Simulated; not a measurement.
**SrHgIr3: a trial structure relaxed**

Where does SrHgIr3 go from the start given, cubic perovskite type (Pm-3m, No. 221)?

Program: an electronic-structure code. Level of theory: DFT PBE, scalar-relativistic, plane waves, PAW. These are calculated values, not measurements.

## (1) The structure to begin with

The structure is cubic, space group Pm-3m (No. 221). Conventional cell: a = 4.527 Å, b = 4.527 Å, c = 4.527 Å, α = 90.00°, β = 90.00°, γ = 90.00°. Sr (site symmetry m-3m) is surrounded by 12 Ir at 3.20 Å. Hg (site symmetry m-3m) is surrounded by 6 Ir at 2.26 Å. Ir (site symmetry 4/mmm) has 2 Hg at 2.26 Å in its first shell of neighbours.

Coordinates:

```xyz
5
Lattice="4.5274 0.0000 0.0000 0.0000 4.5274 0.0000 0.0000 0.0000 4.5274" Properties=species:S:1:pos:R:3 pbc="T T T"
Sr    0.0000    0.0000    0.0000
Hg    2.2637    2.2637    2.2637
Ir    0.0000    2.2637    2.2637
Ir    2.2637    0.0000    2.2637
Ir    2.2637    2.2637    0.0000
```

This is candidate A: cubic perovskite type (Pm-3m, No. 221).

## (2) Quick check of gap, pressure and forces (candidate A)

File input.yaml:

```yaml
crystal:
  lattice:
    - [4.5274364379, 0.0, 0.0]
    - [0.0, 4.5274364379, 0.0]
    - [0.0, 0.0, 4.5274364379]
  atoms:
    - { symbol: Sr, position: [0.0, 0.0, 0.0] }
    - { symbol: Hg, position: [0.5, 0.5, 0.5] }
    - { symbol: Ir, position: [0.0, 0.5, 0.5] }
    - { symbol: Ir, position: [0.5, 0.0, 0.5] }
    - { symbol: Ir, position: [0.5, 0.5, 0.0] }
basis:
  ecutwfc: 420
kpoints:
  mp_grid: { grid: [4, 4, 4] }
hamiltonian:
  xc: pbe
scf:
  occupations: { method: gaussian, width: 0.1 }
  lower_state_search: "off"
output:
  forces: true
  stress: true
  eigenvalues: true
```

Run with:

```
dft run input.yaml --threads 1 --pin off --max-ram 2560MiB --backend cpu --events-out ev --progress --plain --runs-dir out
```

Output, shortened:

```text
Warning: RAYON_NUM_THREADS=1 ignored (pool sized by the plan → 1); use --threads N
[...]
Pseudopotentials: kind: paw
Pseudopotential: Sr, paw, valence charge 10, recommended cutoff 420 eV (normal), Sr.paw
Pseudopotential: Hg, paw, valence charge 20, recommended cutoff 420 eV (normal), Hg.paw
Pseudopotential: Ir, paw, valence charge 17, recommended cutoff 420 eV (normal), Ir.paw
Functional definition: PBE
[...]
Crystal: 5 atoms, lattice volume = 92.802 Å³
Basis set: ecut = 420 eV, 1839 PW (Γ), exchange–correlation on 64×64×64 points (8 copies of the dense FFT grid, shifted against one another)
Bands: 49, of which v1, the nominal top of the filled ones, is band 41 counted from 1 (40 counted from 0)
[...]
SCF converged after 8 iterations
Free energy (F): -53151.686980 eV
[...]
E sigma→0 (E₀):  -53151.668939 eV
Entropy (-TS):   -0.036082 eV (-7.216 meV/atom)
Fermi energy:    17.904670 eV
[...]
--- Forces (eV/Å), atoms counted from 1 ---
  atom   1  Sr    -0.00000000     0.00000000    -0.00000000
  atom   2  Hg     0.00000000    -0.00000000     0.00000000
  atom   3  Ir     0.00000000    -0.00000000    -0.00000000
  atom   4  Ir     0.00000000    -0.00000000    -0.00000000
  atom   5  Ir     0.00000000    -0.00000000     0.00000000
[...]
--- Stress (GPa, compression-positive) ---
       57.874979       0.000000       0.000000
        0.000000      57.874979      -0.000000
        0.000000       0.000000      57.874979
  P = ⅓ Tr σ = 57.8750 GPa (578.750 kbar)
--- Band table (eV; the first three rows and the last of 10) ---
[...]
```

Run time: 1.3 s. Hardware: 1 thread of Intel Xeon 6975P-C (Granite Rapids), shared host; peak memory 0.42 GiB.

Read-out: pressure 57.9 GPa, largest force 0.00 eV/Å, gap on this mesh none (metal). With stress or forces this large, a rough relaxation on a coarse mesh goes ahead of the careful one.

## (3) A loose first relaxation (candidate A)

input.yaml: that of step 2 with these lines changed.

```diff
@@ -24 +24,6 @@
   eigenvalues: true
+relax:
+  adjacent_minimum: "off"
+  f_tol: 0.04
+  max_steps: 70
+  cell: { stress_tol: 0.4 }
```

Run with:

```
dft run input.yaml --threads 1 --pin off --max-ram 2560MiB --backend cpu --events-out ev --progress --plain --runs-dir out
```

Output:

```text
Warning: RAYON_NUM_THREADS=1 ignored (pool sized by the plan → 1); use --threads N
Engine: dft, x86_64-unknown-linux-gnu
[... 5 set-up lines as earlier in the session ...]
  parameter kappa = 0.804
  parameter beta = 0.06672455060314922
  exchange = pbe_x(kappa = kappa, mu = beta*pi^2/3)
  correlation = pbe_c(beta = beta)
Crystal: 5 atoms, lattice volume = 92.802 Å³
Basis set: ecut = 420 eV, 1839 PW (Γ), exchange–correlation on 64×64×64 points (8 copies of the dense FFT grid, shifted against one another)
Bands: 49, of which v1, the nominal top of the filled ones, is band 41 counted from 1 (40 counted from 0)
Symmetry: 48 space group operations
Space group: Pm-3m (ITA 221), of the structure as read, at distance tolerance 4.5e-5 Å
k-points: 10 of 64
Non-local potential: Sr, projectors of the file, l = 0: 3, l = 1: 2, l = 2: 2
Non-local potential: Hg, projectors of the file, l = 0: 3, l = 1: 2, l = 2: 2, l = 3: 1
Non-local potential: Ir, projectors of the file, l = 0: 3, l = 1: 2, l = 2: 2, l = 3: 1
PAW form: soft (Blöchl's): semilocal exchange-correlation on the pseudo side does not see the compensation charge
PAW one-centre angular grid: Sr, 110 points (default); XC on 64 Gauss nodes
PAW one-centre angular grid: Hg, 590 points (default); XC on 64 Gauss nodes
PAW one-centre angular grid: Ir, 590 points (default); XC on 64 Gauss nodes
Initial density: superposition of atomic densities (neutral atoms: chi_scale 0, normalization atom), corrected by the library's trained network
Initial wavefunctions: pseudopotential atomic-orbital guess
Functional: x = pbe(κ = 0.804, μ = 0.2195149727645171), c = pbe(β = 0.06672455060314922)
SCF iter   1: F=—  HF=-53151.756351 eV  |F-HF|=—  |Δ(HF+E_count)|=         —  Δρ=1.82e-2  dr2=2.82e-1  ethr=1.77e-3  ⟨swp⟩=6.8  Hψ=1984  notcnv=0  defer=5
preconditioner: auto → Kerker (q_TF=auto, 2.667 Å⁻¹)  [metal: Δε(μ)=0.050 eV  Ē_g=9.461 eV  σ=0.100 eV  W_gap=0.28  n_scr=26 (ndim 8)  ℏωp=26.4 eV  f_vac=0.000  D(μ)=8.15/eV (n_scr^D=92)]
SCF iter   2: F=—  HF=-53151.708343 eV  |F-HF|=—  |Δ(HF+E_count)|=   4.80e-2  Δρ=7.71e-3  dr2=7.82e-2  ethr=3.48e-4  ⟨swp⟩=1.2  Hψ=574  notcnv=0  defer=10
SCF iter   3: F=—  HF=-53151.688975 eV  |F-HF|=—  |Δ(HF+E_count)|=   1.94e-2  Δρ=1.98e-3  dr2=6.79e-3  ethr=9.66e-5  ⟨swp⟩=2.0  Hψ=646  notcnv=0  defer=10
SCF iter   4: F=—  HF=-53151.687350 eV  |F-HF|=—  |Δ(HF+E_count)|=   1.63e-3  Δρ=6.28e-4  dr2=9.06e-4  ethr=8.38e-6  ⟨swp⟩=1.9  Hψ=584  notcnv=0  defer=11
SCF iter   5: F=—  HF=-53151.687105 eV  |F-HF|=—  |Δ(HF+E_count)|=   2.44e-4  Δρ=2.24e-4  dr2=9.76e-5  ethr=1.12e-6  ⟨swp⟩=2.0  Hψ=614  notcnv=0  defer=11
SCF iter   6: F=—  HF=-53151.686981 eV  |F-HF|=—  |Δ(HF+E_count)|=   1.24e-4  Δρ=6.41e-5  dr2=6.06e-6  ethr=1.21e-7  ⟨swp⟩=2.0  Hψ=591  notcnv=0  defer=13
SCF iter   7: F=—  HF=-53151.686980 eV  |F-HF|=—  |Δ(HF+E_count)|=   1.28e-6  Δρ=2.16e-5  dr2=4.65e-7  ethr=7.48e-9  ⟨swp⟩=2.1  Hψ=742  notcnv=0  defer=13
SCF iter   8: F=-53151.686980 eV  HF=-53151.686980 eV  |F-HF|=5.53e-10  |Δ(HF+E_count)|=   7.11e-8  Δρ=5.34e-6  dr2=2.74e-8  ethr=1.23e-10  ⟨swp⟩=11.1  Hψ=2267  notcnv=0
SCF 1 converged in 8 iterations: F = -53151.686980 eV  dr2 = 2.74e-8
relax step   1: F+E_penalty+E_count = -53151.68698013 eV  Δ(F+E_penalty+E_count) = +0.000e0 eV  max|allowed force component| = 5.301e-29 eV/Å  Δτ_max = 0.0000 Å  P = +57.875 GPa  Ω = 92.802 Å³  (8 SCF iters, dr2 threshold 1.00e-7 eV, accepted)
Crystal: 5 atoms, lattice volume = 107.047 Å³
Basis set: ecut = 420 eV, 2103 PW (Γ), exchange–correlation on 64×64×64 points (8 copies of the dense FFT grid, shifted against one another)
Initial density: handed on by an earlier stage of this run
Initial wavefunctions: those handed on with the density
iter 1 solved again at ethr=4.56e-4 eV; its pass at ethr=3.10e-3 eV (dr2=3.69e-1 eV) is discarded
SCF iter   1: F=—  HF=-53155.137030 eV  |F-HF|=—  |Δ(HF+E_count)|=         —  Δρ=9.97e-3  dr2=3.71e-1  ethr=4.56e-4  ⟨swp⟩=1.2  Hψ=2391  notcnv=0
preconditioner: auto → Kerker (q_TF=auto, 2.604 Å⁻¹)  [metal: Δε(μ)=0.040 eV  Ē_g=8.725 eV  σ=0.100 eV  W_gap=0.22  n_scr=26 (ndim 8)  ℏωp=24.6 eV  f_vac=0.000  D(μ)=9.62/eV (n_scr^D=122)]
SCF iter   2: F=—  HF=-53155.078037 eV  |F-HF|=—  |Δ(HF+E_count)|=   5.90e-2  Δρ=6.40e-3  dr2=1.67e-1  ethr=4.56e-4  ⟨swp⟩=1.3  Hψ=494  notcnv=0
SCF iter   3: F=—  HF=-53155.028769 eV  |F-HF|=—  |Δ(HF+E_count)|=   4.93e-2  Δρ=1.76e-3  dr2=1.02e-2  ethr=2.06e-4  ⟨swp⟩=2.4  Hψ=775  notcnv=0  defer=2
SCF iter   4: F=—  HF=-53155.025480 eV  |F-HF|=—  |Δ(HF+E_count)|=   3.29e-3  Δρ=6.66e-4  dr2=1.08e-3  ethr=1.26e-5  ⟨swp⟩=1.7  Hψ=582  notcnv=0  defer=2
SCF iter   5: F=—  HF=-53155.025157 eV  |F-HF|=—  |Δ(HF+E_count)|=   3.23e-4  Δρ=1.67e-4  dr2=4.00e-5  ethr=1.33e-6  ⟨swp⟩=2.0  Hψ=677  notcnv=0  defer=2
SCF iter   6: F=—  HF=-53155.025056 eV  |F-HF|=—  |Δ(HF+E_count)|=   1.01e-4  Δρ=3.65e-5  dr2=1.52e-6  ethr=4.94e-8  ⟨swp⟩=2.0  Hψ=689  notcnv=0  defer=2
SCF iter   7: F=-53155.025056 eV  HF=-53155.025056 eV  |F-HF|=1.13e-8  |Δ(HF+E_count)|=   2.17e-7  Δρ=9.15e-6  dr2=1.00e-7  ethr=6.17e-10  ⟨swp⟩=9.3  Hψ=2000  notcnv=0
SCF 2 converged in 7 iterations: F = -53155.025056 eV  dr2 = 1.00e-7
relax step   2: F+E_penalty+E_count = -53155.02505645 eV  Δ(F+E_penalty+E_count) = -3.338e0 eV  max|allowed force component| = 1.141e-29 eV/Å  Δτ_max = 0.0000 Å  P = +21.540 GPa  Ω = 107.047 Å³  energy of the carried Pulay correction = -4.854e-3 eV  (7 SCF iters, dr2 threshold 5.00e-7 eV, accepted)
Crystal: 5 atoms, lattice volume = 117.729 Å³
Basis set: ecut = 420 eV, 2325 PW (Γ), exchange–correlation on 64×64×64 points (8 copies of the dense FFT grid, shifted against one another)
iter 1 solved again at ethr=2.18e-4 eV; its pass at ethr=3.10e-3 eV (dr2=1.76e-1 eV) is discarded
SCF iter   1: F=—  HF=-53155.970728 eV  |F-HF|=—  |Δ(HF+E_count)|=         —  Δρ=6.75e-3  dr2=1.80e-1  ethr=2.18e-4  ⟨swp⟩=1.2  Hψ=2081  notcnv=0
preconditioner: auto → Kerker (q_TF=auto, 2.563 Å⁻¹)  [metal: Δε(μ)=0.005 eV  Ē_g=8.217 eV  σ=0.100 eV  W_gap=0.03  n_scr=26 (ndim 8)  ℏωp=23.5 eV  f_vac=0.000  D(μ)=10.91/eV (n_scr^D=146)]
SCF iter   2: F=—  HF=-53155.942850 eV  |F-HF|=—  |Δ(HF+E_count)|=   2.79e-2  Δρ=4.15e-3  dr2=8.05e-2  ethr=2.18e-4  ⟨swp⟩=1.0  Hψ=490  notcnv=0
SCF iter   3: F=—  HF=-53155.920558 eV  |F-HF|=—  |Δ(HF+E_count)|=   2.23e-2  Δρ=1.24e-3  dr2=5.65e-3  ethr=9.93e-5  ⟨swp⟩=2.1  Hψ=704  notcnv=0
SCF iter   4: F=—  HF=-53155.918737 eV  |F-HF|=—  |Δ(HF+E_count)|=   1.82e-3  Δρ=4.78e-4  dr2=6.71e-4  ethr=6.98e-6  ⟨swp⟩=1.9  Hψ=676  notcnv=0
SCF iter   5: F=—  HF=-53155.918568 eV  |F-HF|=—  |Δ(HF+E_count)|=   1.69e-4  Δρ=2.06e-4  dr2=4.85e-5  ethr=8.28e-7  ⟨swp⟩=2.0  Hψ=667  notcnv=0
SCF iter   6: F=—  HF=-53155.918590 eV  |F-HF|=—  |Δ(HF+E_count)|=   2.17e-5  Δρ=4.12e-5  dr2=2.64e-6  ethr=5.98e-8  ⟨swp⟩=2.0  Hψ=682  notcnv=0
SCF iter   7: F=-53155.918590 eV  HF=-53155.918590 eV  |F-HF|=2.92e-9  |Δ(HF+E_count)|=   1.63e-7  Δρ=1.13e-5  dr2=1.59e-7  ethr=6.17e-10  ⟨swp⟩=9.6  Hψ=2016  notcnv=0
SCF 3 converged in 7 iterations: F = -53155.918590 eV  dr2 = 1.59e-7
relax step   3: F+E_penalty+E_count = -53155.91858997 eV  Δ(F+E_penalty+E_count) = -8.935e-1 eV  max|allowed force component| = 2.540e-29 eV/Å  Δτ_max = 0.0000 Å  P = +6.541 GPa  Ω = 117.729 Å³  energy of the carried Pulay correction = -8.066e-3 eV  (7 SCF iters, dr2 threshold 5.00e-7 eV, accepted)
[... 12 lines left out ...]
relax step   4: F+E_penalty+E_count = -53156.04374008 eV  Δ(F+E_penalty+E_count) = -1.252e-1 eV  max|allowed force component| = 7.342e-29 eV/Å  Δτ_max = 0.0000 Å  P = +1.230 GPa  Ω = 123.080 Å³  energy of the carried Pulay correction = -9.558e-3 eV  (7 SCF iters, dr2 threshold 5.00e-7 eV, accepted)
[... 10 lines left out ...]
relax step   5: F+E_penalty+E_count = -53156.04872298 eV  Δ(F+E_penalty+E_count) = -4.983e-3 eV  max|allowed force component| = 1.136e-29 eV/Å  Δτ_max = 0.0000 Å  P = -0.044 GPa  Ω = 124.548 Å³  energy of the carried Pulay correction = -9.954e-3 eV  (6 SCF iters, dr2 threshold 5.00e-7 eV, accepted)
[... 11 lines left out ...]
relax step   6: F+E_penalty+E_count = -53156.09640372 eV  Δ(F+E_penalty+E_count) = -4.768e-2 eV  max|allowed force component| = 2.013e-29 eV/Å  Δτ_max = 0.0000 Å  P = +0.844 GPa  Ω = 124.548 Å³  stress off target by 8.44e-1 GPa  SCF on the basis re-selected at this cell (its energy is not comparable with the rows above)  (6 SCF iters)
[... 13 lines left out ...]
relax step   7: F+E_penalty+E_count = -53156.09912162 eV  Δ(F+E_penalty+E_count) = -2.718e-3 eV  max|allowed force component| = 2.719e-29 eV/Å  Δτ_max = 0.0000 Å  P = +0.125 GPa  Ω = 125.533 Å³  energy of the carried Pulay correction = -2.477e-4 eV  (6 SCF iters, dr2 threshold 5.00e-7 eV, accepted)
iter 1 solved again at ethr=3.37e-6 eV; its pass at ethr=3.10e-3 eV (dr2=2.73e-3 eV) is discarded
SCF iter   1: F=—  HF=-53156.099333 eV  |F-HF|=—  |Δ(HF+E_count)|=         —  Δρ=1.47e-5  dr2=7.29e-8  ethr=3.37e-6  ⟨swp⟩=3.1  Hψ=3129  notcnv=0
eigensolver tolerance schedule: the retry pair's looser diagonalisation over-reported the residual by 37474.21 of it (diagonalisation noise at an unbounded share of the residual, at the tolerance the schedule requests for it); recorded, not acted on — ethr = c·dr2/N_el stays at c = 1.0e-1
preconditioner: auto → Kerker (q_TF=auto, 2.536 Å⁻¹)  [metal: Δε(μ)=0.073 eV  Ē_g=7.850 eV  σ=0.100 eV  W_gap=0.37  n_scr=32 (ndim 8)  ℏωp=22.7 eV  f_vac=0.000  D(μ)=11.15/eV (n_scr^D=146)]
SCF iter   2: F=—  HF=-53156.099289 eV  |F-HF|=—  |Δ(HF+E_count)|=   4.36e-5  Δρ=7.17e-6  dr2=2.03e-8  ethr=9.01e-11  ⟨swp⟩=4.2  Hψ=1429  notcnv=0
SCF iter   3: F=—  HF=-53156.099289 eV  |F-HF|=—  |Δ(HF+E_count)|=   3.04e-8  Δρ=3.01e-6  dr2=5.66e-9  ethr=2.50e-11  ⟨swp⟩=1.7  Hψ=756  notcnv=0
iter 4 did not close the SCF: its close was put off for the readings that it lacked (scf_convergence_deferred on its scf_iter line)
SCF iter   4: F=-53156.099289 eV  HF=-53156.099289 eV  |F-HF|=1.38e-10  |Δ(HF+E_count)|=   4.77e-9  Δρ=6.29e-7  dr2=7.12e-10  ethr=6.99e-12  ⟨swp⟩=2.6  Hψ=790  notcnv=0
iter 5 did not close the SCF: its close was put off for the readings that it lacked (scf_convergence_deferred on its scf_iter line)
SCF iter   5: F=-53156.099289 eV  HF=-53156.099289 eV  |F-HF|=4.37e-11  |Δ(HF+E_count)|=  7.28e-12  Δρ=1.56e-7  dr2=5.31e-11  ethr=1.00e-12  ⟨swp⟩=2.2  Hψ=672  notcnv=0
SCF iter   6: F=-53156.099289 eV  HF=-53156.099289 eV  |F-HF|=1.46e-11  |Δ(HF+E_count)|=  2.91e-11  Δρ=4.13e-8  dr2=4.76e-12  ethr=1.00e-12  ⟨swp⟩=2.6  Hψ=1284  notcnv=0
SCF 8 converged in 6 iterations: F = -53156.099289 eV  dr2 = 4.76e-12
relax step   8: F+E_penalty+E_count = -53156.09928893 eV  Δ(F+E_penalty+E_count) = -1.673e-4 eV  max|allowed force component| = 1.431e-29 eV/Å  Δτ_max = 0.0000 Å  P = +0.121 GPa  Ω = 125.533 Å³  stress off target by 1.21e-1 GPa  SCF on the basis re-selected at this cell (its energy is not comparable with the rows above)  (6 SCF iters)
basis re-selected at this cell: Δ(F+E_penalty+E_count) = -1.673e-4 eV, ΔP = -0.004 GPa vs the last step (what re-selecting the basis moved, of the pressure what is left beyond the Pulay correction that the steps carried, after the strain that the cell walked since its last selection, with what the two solves' SCF thresholds leave and, on support functions, any second-order correction that the steps lacked; it is no measure of the basis error at this ecutwfc). This SCF's stress stands 1.21e-1 GPa from its target on what of the cell is left free (relax.cell.stress_tol is 4.00e-1 GPa) and its largest allowed force component is 1.43e-29 eV/Å (relax.f_tol is 4.00e-2 eV/Å): within both
SCF converged after 6 iterations
Free energy (F): -53156.099289 eV
Harris-Foulkes:  -53156.099289 eV  (|F-HF|=1.46e-11)
Internal energy: -53156.043563 eV  (E = F + TS)
E sigma→0 (E₀):  -53156.071426 eV
Entropy (-TS):   -0.055726 eV (-11.145 meV/atom)
Fermi energy:    11.990320 eV
--- Per-component energies (eV) ---
  E_band       = -1336.170038
  E_kinetic    = 2719.318932
  E_local      = -10430.643057  (includes V_loc(G=0)·N_el)
  E_nonlocal   = 496.983324
  E_hartree    = 4186.110087
  E_xc         = -1190.841134
  E_vxc        = -1315.068653  (∫ρ·V_xc dr)
  E_paw        = -40310.409795  (= ΣΔE_a)
  E_vpaw       = -1178.981731  (= ΣTr[D̂ρ^β])
  E_aug_tail   = 0.001110  (compensation charges beyond the density's cutoff)
  E_ewald      = -8626.563031
  E_smearing   = -0.055726  (= −TS)
  E_closure    = 0.000000  (closes the sum)
  Σ components = -53156.099289   (vs F -53156.099289, Δ=0.00e0)
--- Forces (eV/Å), atoms counted from 1 ---
  atom   1  Sr     0.00000000     0.00000000     0.00000000
  atom   2  Hg     0.00000000     0.00000000     0.00000000
  atom   3  Ir    -0.00000000     0.00000000     0.00000000
  atom   4  Ir     0.00000000    -0.00000000     0.00000000
  atom   5  Ir     0.00000000     0.00000000     0.00000000
  max |Σ_I F_I| component: 6.52e-29 eV/Å
--- Stress (GPa, compression-positive) ---
        0.121422      -0.000000       0.000000
       -0.000000       0.121422       0.000000
        0.000000       0.000000       0.121422
  P = ⅓ Tr σ = 0.1214 GPa (1.214 kbar)
--- Band table (eV; the first three rows and the last of 10) ---
  k-point 0: bands = ["-103.1348", "-78.7333", "-78.7323", "-78.7323", "-51.5973", "-51.5973", "-51.5973", "-35.9241", "-35.9241", "-35.9241", "-35.5280", "-35.5280", "-35.5280", "-35.5256", "-35.5256", "-35.5256", "-22.4367", "-4.4211", "-4.4211", "-4.4211", "3.3945", "3.3945", "3.9312", "4.3538", "4.3538", "4.3538", "8.7291", "9.8753", "9.8753", "10.8073", "10.8073", "10.8073", "11.4749", "11.4749", "11.4749", "12.1112", "12.1112", "12.1112", "12.3310", "12.5821", "12.5821", "12.9900", "12.9900", "12.9900", "15.5117", "15.5117", "18.3669", "18.3669", "18.3669"]
  k-point 1: bands = ["-103.1348", "-78.7332", "-78.7325", "-78.7323", "-51.5972", "-51.5972", "-51.5956", "-35.9312", "-35.9240", "-35.9240", "-35.5282", "-35.5277", "-35.5277", "-35.5260", "-35.5260", "-35.5256", "-22.4364", "-4.4372", "-4.4217", "-4.4217", "3.3994", "3.5905", "4.3607", "4.4531", "4.4644", "4.4644", "8.9883", "9.8386", "10.1874", "10.5954", "10.5954", "10.8842", "10.9722", "11.1938", "11.1938", "11.3549", "11.6649", "11.6649", "11.9697", "12.0587", "12.1117", "12.5633", "13.9502", "13.9502", "15.5591", "16.4990", "16.9573", "17.5607", "17.5607"]
  k-point 2: bands = ["-103.1348", "-78.7330", "-78.7328", "-78.7323", "-51.5972", "-51.5972", "-51.5940", "-35.9384", "-35.9239", "-35.9239", "-35.5284", "-35.5271", "-35.5271", "-35.5267", "-35.5267", "-35.5256", "-22.4360", "-4.4532", "-4.4223", "-4.4223", "3.4042", "3.6801", "4.3676", "4.5842", "4.5842", "5.5035", "8.4519", "9.7916", "10.0804", "10.1676", "10.1676", "10.7333", "11.0697", "11.1168", "11.1168", "11.1267", "11.2822", "11.5169", "11.6497", "11.6497", "12.1121", "12.5645", "14.3707", "14.3707", "15.7713", "15.9570", "16.7368", "17.9982", "17.9982"]
  k-point 9: bands = ["-103.1348", "-78.7328", "-78.7328", "-78.7328", "-51.5939", "-51.5939", "-51.5939", "-35.9584", "-35.9283", "-35.9283", "-35.5375", "-35.5375", "-35.5375", "-35.5169", "-35.5169", "-35.5169", "-22.4353", "-4.4391", "-4.4391", "-4.4391", "4.6086", "4.6086", "4.8239", "4.8239", "4.8239", "7.4186", "8.0211", "8.0211", "8.0211", "10.0123", "10.4714", "10.4714", "10.4714", "10.6307", "10.6307", "10.6307", "11.6388", "11.6388", "12.1239", "12.1239", "12.1239", "12.8936", "12.8936", "12.8936", "13.8287", "13.8287", "13.8287", "18.4028", "18.4028"]
--- Relaxed structure (6 steps of the walk, 6 accepted, 2 SCFs on fresh bases) ---
  F+E_penalty+E_count = -53156.09928893 eV   max|allowed force component| = 1.431e-29 eV/Å   (the final SCF, on the basis selected at the relaxed cell)
  cell:  # Å, volume = 125.5334 Å³
    - [5.007102521163229, 4.9432201905939056e-33, 1.5086451231033349e-33]
    - [4.69044188539308e-33, 5.007102521163229, 0.0]
    - [2.0222264416065973e-33, 0.0, 5.007102521163229]
  atoms:
    - { symbol: Sr, position: [4.7634910658567355e-35, -1.4608962425220095e-36, -1.5065925231407144e-36] }
    - { symbol: Hg, position: [0.5, 0.5, 0.5] }
    - { symbol: Ir, position: [-9.748539855571715e-36, 0.5, 0.5] }
    - { symbol: Ir, position: [0.5, 5.331232733807146e-37, 0.5] }
    - { symbol: Ir, position: [0.5, 0.5, 2.6586926879419608e-37] }
```

Run time: 13 s. Hardware: 1 thread of Intel Xeon 6975P-C (Granite Rapids), shared host; peak memory 0.48 GiB.

Relaxation path:

| step | E - E(step 1) (eV/cell) | largest force component (eV/Å) | pressure (GPa) | volume (Å³) |
| --- | --- | --- | --- | --- |
| 1 | 0.0000 | 0.0000 | 57.87 | 92.80 |
| 2 | -3.3381 | 0.0000 | 21.54 | 107.05 |
| 3 | -4.2316 | 0.0000 | 6.54 | 117.73 |
| 4 | -4.3568 | 0.0000 | 1.23 | 123.08 |
| 5 | -4.3617 | 0.0000 | -0.04 | 124.55 |
| 6 | -4.4094 | 0.0000 | 0.84 | 124.55 |
| 7 | -4.4121 | 0.0000 | 0.13 | 125.53 |
| 8 | -4.4123 | 0.0000 | 0.12 | 125.53 |

Step 1 is the start. Steps 6, 8 each repeat the geometry before them on a plane-wave basis chosen anew, so the energy can jump there without any move.

|  | before | after | change |
| --- | --- | --- | --- |
| a (Å) | 4.527 | 5.007 | +10.6 % |
| b (Å) | 4.527 | 5.007 | +10.6 % |
| c (Å) | 4.527 | 5.007 | +10.6 % |
| volume (Å³/atom) | 18.56 | 25.11 | +35.3 % |
| shortest distance (Å) | 2.264 | 2.504 | +10.6 % |
| space group (0.01 Å) | Pm-3m | Pm-3m | same |

The run keeps the 48 symmetry operations of the start, so it could not have lowered the symmetry.

(Part 1 of 4 ends here.)
